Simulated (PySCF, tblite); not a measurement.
# C5H12BBrO: geometry, infrared bands and NMR shifts

Wanted: the infrared bands and NMR shifts of C5H12BBrO (`C=C[O+](C)[B@@H-](Br)CC`), by calculation.

The runs use tblite 0.8.0 and PySCF 2.14.0, with density-fitted response routines of our own; the level of theory stands in each step. All values are computed, except where a source is named. Atoms are numbered from 0 throughout.

## (1) The molecule as given

20 atoms, charge 0, multiplicity 1; geometry from: force field or distance geometry start.

Bonds of the start (Å): C0–C1 1.31, C1–O2 1.40, O2–C3 1.39, O2–B4 1.48, B4–Br5 2.02, B4–C6 1.57, C6–C7 1.53, C0–H8 1.07, C0–H9 1.09, C1–H10 1.09, C3–H11 1.11, C3–H12 1.10, C3–H13 1.11, B4–H14 1.21, C6–H15 1.10, C6–H16 1.11, C7–H17 1.12, C7–H18 1.10, C7–H19 1.11.

## (2) Geometry optimisation with GFN2-xTB

The job: settings as JSON, then the geometry in Å.

```
{"job": {"kind": "relax", "xc": "GFN2-xTB", "basis": "xTB"}, "charge": 0, "multiplicity": 1}
C     -2.852800     1.128200    -0.253200
C     -1.880700     0.467500    -0.840200
O     -0.866500    -0.194900    -0.128500
C     -1.198600    -1.417900     0.452700
B      0.455700     0.454700    -0.054100
Br     0.394100     1.691200     1.537800
C      1.670700    -0.546200    -0.005600
C      2.934700     0.304900     0.079400
H     -3.597400     1.611000    -0.856000
H     -2.857400     1.144400     0.839200
H     -1.855000     0.425200    -1.928700
H     -0.329100    -1.859200     0.992900
H     -1.541300    -2.167100    -0.282100
H     -2.024700    -1.293500     1.190600
H      0.567600     1.128800    -1.055800
H      1.726500    -1.083000    -0.959200
H      1.630100    -1.284700     0.817800
H      2.715300     1.097500     0.834900
H      3.155500     0.708000    -0.916700
H      3.748200    -0.304200     0.531800
```

On the command line:

```console
> OMP_NUM_THREADS=1 python probes_run.py task.json out
```

The driver reads the jobs from task.json and runs them one after another.

Standard output:

```text
step      E/eV     max force
  0    -712.40417    1.707
  1    -712.56317    0.863
  2    -712.65263    0.557
  3    -712.70834    0.568
  4    -712.75318    0.577
  5    -712.77791    0.445
  6    -712.79977    0.312
  7    -712.82308    0.333
  8    -712.84422    0.375
  9    -712.86805    0.329
 10    -712.88947    0.338
 11    -712.91195    0.326
 12    -712.93614    0.300
 13    -712.95761    0.303
 14    -712.97283    0.252
 15    -712.98462    0.184
 16    -712.99291    0.199
 17    -712.99947    0.186
 18    -713.00589    0.159
 19    -713.01183    0.158
 20    -713.01752    0.165
 21    -713.02342    0.194
 22    -713.03000    0.226
 23    -713.03669    0.192
 24    -713.04242    0.199
 25    -713.04754    0.215
 26    -713.05274    0.192
 27    -713.05718    0.151
 28    -713.06015    0.117
 29    -713.06196    0.094
 30    -713.06341    0.097
 31    -713.06481    0.087
 32    -713.06598    0.077
 33    -713.06701    0.074
 34    -713.06824    0.113
 35    -713.06991    0.154
 36    -713.07207    0.134
 37    -713.07467    0.125
 38    -713.07780    0.120
 39    -713.08141    0.216
 40    -713.08567    0.270
 41    -713.08971    0.216
 42    -713.09359    0.130
 43    -713.09675    0.166
 44    -713.10021    0.239
 45    -713.10385    0.230
 46    -713.10840    0.163
 47    -713.11257    0.144
 48    -713.11622    0.197
 49    -713.11955    0.225
 50    -713.12349    0.188
 51    -713.12708    0.193
 52    -713.13154    0.132
 53    -713.13366    0.132
 54    -713.13679    0.143
 55    -713.13905    0.163
 56    -713.14214    0.151
 57    -713.14445    0.166
 58    -713.14765    0.136
 59    -713.15012    0.089
 60    -713.15249    0.107
 61    -713.15404    0.091
 62    -713.15542    0.076
 63    -713.15618    0.053
 64    -713.15673    0.053
 65    -713.15724    0.070
 66    -713.15791    0.082
 67    -713.15876    0.089
 68    -713.15971    0.076
 69    -713.16061    0.067
 70    -713.16150    0.081
 71    -713.16253    0.096
 72    -713.16391    0.113
 73    -713.16563    0.103
 74    -713.16730    0.096
 75    -713.16870    0.077
 76    -713.17017    0.106
 77    -713.17178    0.121
 78    -713.17351    0.098
 79    -713.17496    0.084
 80    -713.17621    0.080
 81    -713.17750    0.126
 82    -713.17926    0.146
 83    -713.18110    0.116
 84    -713.18244    0.071
 85    -713.18323    0.059
 86    -713.18392    0.062
 87    -713.18475    0.072
 88    -713.18579    0.076
 89    -713.18679    0.087
 90    -713.18763    0.066
 91    -713.18844    0.074
 92    -713.18941    0.072
 93    -713.19045    0.069
 94    -713.19118    0.051
 95    -713.19156    0.031
 96    -713.19182    0.037
 97    -713.19210    0.036
 98    -713.19244    0.030
 99    -713.19274    0.037
100    -713.19300    0.041
101    -713.19328    0.043
102    -713.19354    0.035
103    -713.19373    0.026
104    -713.19385    0.027
105    -713.19396    0.028
106    -713.19408    0.020
107    -713.19422    0.026
108    -713.19437    0.028
109    -713.19455    0.029
110    -713.19475    0.029
111    -713.19494    0.027
112    -713.19512    0.026
113    -713.19531    0.038
114    -713.19552    0.035
115    -713.19568    0.029
116    -713.19579    0.028
117    -713.19588    0.022
118    -713.19597    0.025
119    -713.19607    0.023
120    -713.19614    0.016
121    -713.19618    0.013
122    -713.19621    0.012
123    -713.19624    0.010
124    -713.19627    0.009
```

Hardware: 1 thread of Arm Neoverse N1, shared host.

Relaxation path: (not every step is listed)

| step | energy from step 0 (eV) | largest force (eV/Å) |
| --- | --- | --- |
| 0 | 0.0000 | 1.7067 |
| 1 | -0.1590 | 0.8625 |
| 2 | -0.2485 | 0.5574 |
| 3 | -0.3042 | 0.5682 |
| 4 | -0.3490 | 0.5773 |
| 5 | -0.3737 | 0.4452 |
| 6 | -0.3956 | 0.3125 |
| 7 | -0.4189 | 0.3327 |
| 8 | -0.4400 | 0.3746 |
| 19 | -0.6077 | 0.1584 |
| 30 | -0.6592 | 0.0967 |
| 41 | -0.6855 | 0.2162 |
| 52 | -0.7274 | 0.1322 |
| 63 | -0.7520 | 0.0528 |
| 74 | -0.7631 | 0.0964 |
| 85 | -0.7791 | 0.0586 |
| 96 | -0.7876 | 0.0371 |
| 107 | -0.7900 | 0.0261 |
| 118 | -0.7918 | 0.0253 |
| 119 | -0.7919 | 0.0225 |
| 120 | -0.7920 | 0.0157 |
| 121 | -0.7920 | 0.0134 |
| 122 | -0.7920 | 0.0117 |
| 123 | -0.7921 | 0.0099 |
| 124 | -0.7921 | 0.0086 |

Close pairs (by a distance rule), those that changed most:

| bond | before (Å) | after (Å) | change (Å) |
| --- | --- | --- | --- |
| O2–B4 | 1.475 | 1.694 | +0.219 |
| B4–Br5 | 2.017 | 1.976 | -0.040 |
| B4–C6 | 1.575 | 1.613 | +0.038 |
| O2–C3 | 1.394 | 1.423 | +0.029 |
| C7–H17 | 1.117 | 1.089 | -0.028 |
| B4–H14 | 1.213 | 1.185 | -0.028 |
| C3–H11 | 1.115 | 1.088 | -0.027 |
| C7–H19 | 1.112 | 1.088 | -0.024 |

The end geometry stands in the next job.

## (3) Vibrational analysis with GFN2-xTB

The job: settings as JSON, then the geometry in Å.

```
{"job": {"kind": "ir", "xc": "GFN2-xTB", "basis": "xTB"}, "charge": 0, "multiplicity": 1}
C     -3.101287     0.685032    -0.366560
C     -1.901556     0.554817    -0.895536
O     -0.880327    -0.274604    -0.461245
C     -1.239588    -1.213451     0.545869
B      0.551325     0.578730    -0.160515
Br     0.146189     1.626462     1.465421
C      1.736353    -0.496618     0.043252
C      3.103069     0.195740     0.099931
H     -3.805799     1.358073    -0.818015
H     -3.431783     0.168923     0.516079
H     -1.583256     1.111890    -1.764724
H     -0.409121    -1.908729     0.645168
H     -2.131307    -1.754890     0.227534
H     -1.420155    -0.718830     1.504444
H      0.652388     1.272447    -1.115390
H      1.749716    -1.215238    -0.783303
H      1.629513    -1.074438     0.967174
H      3.142735     0.887144     0.939857
H      3.284388     0.760415    -0.812340
H      3.903353    -0.532197     0.219863
```

Standard output:

```text
mode    cm-1     km/mol
  1      41.1      0.40
  2      69.6      0.89
  3      72.1      0.54
  4     146.6      0.20
  5     158.8      6.05
  6     196.8      2.14
  7     230.7     21.90
  8     249.5      2.02
  9     253.8      1.01
 10     327.6      8.78
 11     336.0     15.83
 12     360.5      8.68
 13     443.4    103.68
 14     543.5      8.25
 15     579.2     32.41
 16     670.8      6.81
 17     807.5     13.58
 18     869.1     11.32
 19     879.5    114.66
 20     886.6     15.20
 21     978.0     43.67
 22     989.7     38.17
 23     992.8     31.19
 24    1018.5     51.70
 25    1056.9     23.01
 26    1070.0     21.92
 27    1115.4     21.16
 28    1116.6    102.78
 29    1138.5     29.82
 30    1155.3     60.00
 31    1262.3      2.63
 32    1286.2      4.54
 33    1315.0      6.18
 34    1380.7      1.95
 35    1399.8     18.25
 36    1419.9      1.18
 37    1459.0      9.35
 38    1466.6     14.70
 39    1505.9      0.45
 40    1512.2      3.39
 41    1512.7      1.70
 42    1705.4     91.97
 43    2524.2    104.62
 44    2931.2     80.23
 45    2948.6     31.76
 46    2971.6      8.23
 47    3007.5     14.38
 48    3015.8     63.05
 49    3023.6     49.56
 50    3031.1     26.85
 51    3052.9      1.05
 52    3089.7      3.76
 53    3139.3      2.78
 54    3168.2      7.89
```

The strongest bands and the atoms that carry them (share of the mass-weighted mode):

| cm⁻¹ | km/mol | atoms |
| --- | --- | --- |
| 443 | 103.7 | B4 65 % |
| 880 | 114.7 | O2 28 %, C3 15 %, C1 14 %, H8 13 % |
| 1117 | 102.8 | H14 35 %, H13 12 % |
| 1155 | 60.0 | O2 27 %, H12 22 %, H11 18 %, C3 14 % |
| 1705 | 92.0 | C1 50 %, C0 42 % |
| 2524 | 104.6 | H14 93 % |
| 2931 | 80.2 | H15 53 %, H16 37 % |
| 3016 | 63.0 | H19 81 % |

## (4) Nuclear shieldings: PBE0/pcSseg-1

The job, as its differences from that of step 3:

```diff
@@ -1,2 +1,2 @@
-{"job": {"kind": "ir", "xc": "GFN2-xTB", "basis": "xTB"}, "charge": 0, "multiplicity": 1}
+{"job": {"kind": "nmr", "xc": "PBE0", "basis": "pcSseg-1"}, "charge": 0, "multiplicity": 1}
 C     -3.101287     0.685032    -0.366560
```

Method: GIAO PBE0/pcSseg-1 NMR shielding, non-relativistic, gas phase.

Standard output:

```text
coarse grid: 73256 points
cycle   1  E = -2870.9439508263  dE = -4.145e-01  |g| = 8.125e-01  |ddm| = 3.893e+00
cycle   2  E = -2870.9377811448  dE =  6.170e-03  |g| = 5.963e-01  |ddm| = 8.529e-01
cycle   3  E = -2870.9982814799  dE = -6.050e-02  |g| = 2.052e-01  |ddm| = 5.508e-01
cycle   4  E = -2871.0080755131  dE = -9.794e-03  |g| = 5.558e-02  |ddm| = 1.829e-01
cycle   5  E = -2871.0087229123  dE = -6.474e-04  |g| = 1.806e-02  |ddm| = 5.243e-02
cycle   6  E = -2871.0087920844  dE = -6.917e-05  |g| = 4.464e-03  |ddm| = 1.754e-02
cycle   7  E = -2871.0087958976  dE = -3.813e-06  |g| = 1.021e-03  |ddm| = 3.534e-03
final grid: 156000 points
cycle   8  E = -2871.0088231396  dE =  8.483e-08  |g| = 1.398e-03  |ddm| = 3.025e-03
cycle   9  E = -2871.0088227503  dE =  3.893e-07  |g| = 2.009e-03  |ddm| = 2.192e-03
cycle  10  E = -2871.0088235388  dE = -7.885e-07  |g| = 1.555e-04  |ddm| = 1.237e-03
cycle  11  E = -2871.0088235436  dE = -4.805e-09  |g| = 2.751e-05  |ddm| = 1.283e-04
cycle  12  E = -2871.0088235438  dE = -1.310e-10  |g| = 9.211e-06  |ddm| = 2.745e-05
converged SCF energy = -2871.0088235438

GIAO shielding tensors (ppm)
atom      isotropic    diamagn.    paramagn.     s11        s22        s33       span
  0 C       82.971     256.314    -173.343    -19.964     93.213    175.664    195.629
  1 C       27.278     251.105    -223.827    -75.474     61.854     95.454    170.928
  2 O      231.224     403.303    -172.079    130.919    265.056    297.698    166.779
  3 C      132.176     248.904    -116.728    104.908    113.418    178.203     73.295
  4 B       83.212     188.225    -105.013     60.375     78.947    110.314     49.939
  5 Br    2675.253    3127.334    -452.080   2438.956   2701.395   2885.409    446.453
  6 C      165.967     252.937     -86.970    158.635    163.222    176.045     17.410
  7 C      174.585     244.073     -69.488    166.899    169.515    187.341     20.443
  8 H       26.611      27.748      -1.137     24.686     25.456     29.692      5.006
  9 H       26.946      31.692      -4.747     23.088     25.125     32.624      9.536
 10 H       25.050      30.537      -5.487     21.433     25.163     28.555      7.122
 11 H       27.694      31.887      -4.193     22.221     28.035     32.827     10.606
 12 H       28.471      30.622      -2.151     24.358     26.237     34.819     10.461
 13 H       27.139      32.391      -5.252     22.189     27.913     31.314      9.125
 14 H       27.447      32.838      -5.390     24.503     27.856     29.982      5.479
 15 H       30.752      33.478      -2.726     25.549     30.298     36.411     10.863
 16 H       31.007      34.193      -3.186     27.077     31.466     34.478      7.401
 17 H       30.631      29.404       1.227     24.785     31.890     35.218     10.433
 18 H       30.853      28.907       1.946     26.209     28.647     37.703     11.494
 19 H       30.535      27.526       3.009     25.444     27.595     38.566     13.122
```

Wall time 88 s (1 thread of Arm Neoverse N1, shared host); peak memory 0.93 GiB.

The references, computed at this level on geometries of the same kind, shield at (ppm): 1H TMS 31.72, 13C TMS 186.9, 17O H2O 336.1, 11B BF3·OEt2 100.1, 79Br HBr 2622. Their shielding less the atom's gives the shift. The references are single molecules in the gas phase, so shifts against H2O, NH3, PH3, H3PO4 or CFCl3 are not on the usual liquid scales and can be off by tens of ppm. Atoms listed in one row are averaged.

| atoms | environment | σ (ppm) | δ (ppm) | δ scaled to CDCl3 |
| --- | --- | --- | --- | --- |
| C1 | alkene CH | 27.3 | 159.6 | 153.9 |
| C0 | terminal =CH2 carbon | 83.0 | 104.0 | 99.5 |
| C3 | methyl carbon bonded to O | 132.2 | 54.7 | 51.5 |
| C6 | sp3 CH2 bonded to B | 166.0 | 21.0 | 18.5 |
| C7 | methyl carbon | 174.6 | 12.3 | 10.1 |
| H10 | hydrogen on an alkene CH | 25.05 | 6.67 | 6.39 |
| H8 | hydrogen on a terminal =CH2 carbon | 26.61 | 5.11 | 4.92 |
| H9 | hydrogen on a terminal =CH2 carbon | 26.95 | 4.77 | 4.60 |
| H14 | hydrogen on a boron bonded to C, Br, O | 27.45 | 4.27 | – |
| H11, H12, H13 | hydrogen on a methyl carbon bonded to O | 27.77 | 3.95 | 3.83 |
| H17, H18, H19 | hydrogen on a methyl carbon | 30.67 | 1.04 | 1.09 |
| H15 | hydrogen on an sp3 CH2 bonded to B | 30.75 | 0.96 | 1.01 |
| H16 | hydrogen on an sp3 CH2 bonded to B | 31.01 | 0.71 | 0.77 |
| O2 | donor oxygen of a Lewis adduct | 231.2 | 104.9 | – |
| B4 | boron bonded to C, Br, O, H | 83.2 | 16.9 | – |
| Br5 | bromine bonded to B | 2675 | -53 | – |

The scaled column applies a straight-line fit of computed shieldings to shifts measured in CDCl3, with any fitted terms for Cl, Br or S neighbours (root-mean-square error 0.16 ppm for H, 1.9 ppm for C).

The run also stored atomic charges by several schemes (e):

| atoms | Mulliken | IAO | Hirshfeld | ESP fit |
| --- | --- | --- | --- | --- |
| C0 | -0.20 | -0.35 | -0.11 | -0.49 |
| C1 | 0.10 | 0.05 | 0.05 | -0.04 |
| O2 | -0.52 | -0.16 | 0.03 | -0.01 |
| C3 | -0.05 | -0.22 | -0.02 | -0.15 |
| B4 | 0.35 | -0.02 | 0.06 | -0.15 |
| Br5 | -0.35 | -0.19 | -0.15 | -0.21 |
| C6 | -0.48 | -0.39 | -0.16 | 0.10 |
| C7 | -0.28 | -0.40 | -0.12 | -0.35 |

Mayer bond orders: C0–C1 1.98, C1–O2 0.87, O2–C3 0.83, O2–B4 0.38, B4–Br5 0.95, B4–C6 0.97, C6–C7 1.08.

## (5) Summary of results

| quantity | value |
| --- | --- |
| strongest single infrared mode (GFN2-xTB) | 880 cm⁻¹, 115 km/mol |
| zero-point energy (GFN2-xTB) | 102.8 kcal/mol |
| 13C shifts against TMS (PBE0/pcSseg-1) | 159.6, 104.0, 54.7, 21.0, 12.3 ppm |
| 1H shifts against TMS (PBE0/pcSseg-1, means over atoms taken as alike) | 6.67, 5.11, 4.77, 4.27, 3.95, 1.04, 0.96, 0.71 ppm |
| 17O shifts against H2O (PBE0/pcSseg-1) | 104.9 ppm |
| 11B shifts against BF3·OEt2 (PBE0/pcSseg-1) | 16.9 ppm |
| 79Br shifts against HBr (PBE0/pcSseg-1) | -53 ppm |

Relaxing lowered the energy by 0.792 eV in 124 steps; the close pair that moved most is O2–B4, from 1.475 to 1.694 Å. All 54 modes are real, so the xTB geometry is a minimum. The strongest single mode, at 880 cm⁻¹, has its largest shares on O2, C3, C1 and H8 (the list is cut at 4 atoms). GFN2-xTB is a fitted tight-binding method: band positions and strengths are rough. Its intensities can rank the bands wrongly. C1 (alkene CH) lies farthest downfield among carbon, at 159.6 ppm; the olefinic region. H10 (hydrogen on an alkene CH) lies farthest downfield among hydrogen, at 6.67 ppm; attached to an sp2 carbon and in the plane of the double bond. At PBE0/pcSseg-1: The largest span, 446 ppm, is at Br5, where the paramagnetic term is -452 ppm. Spin-orbit coupling is left out, which matters for shieldings and couplings at and beside the heavy atoms.
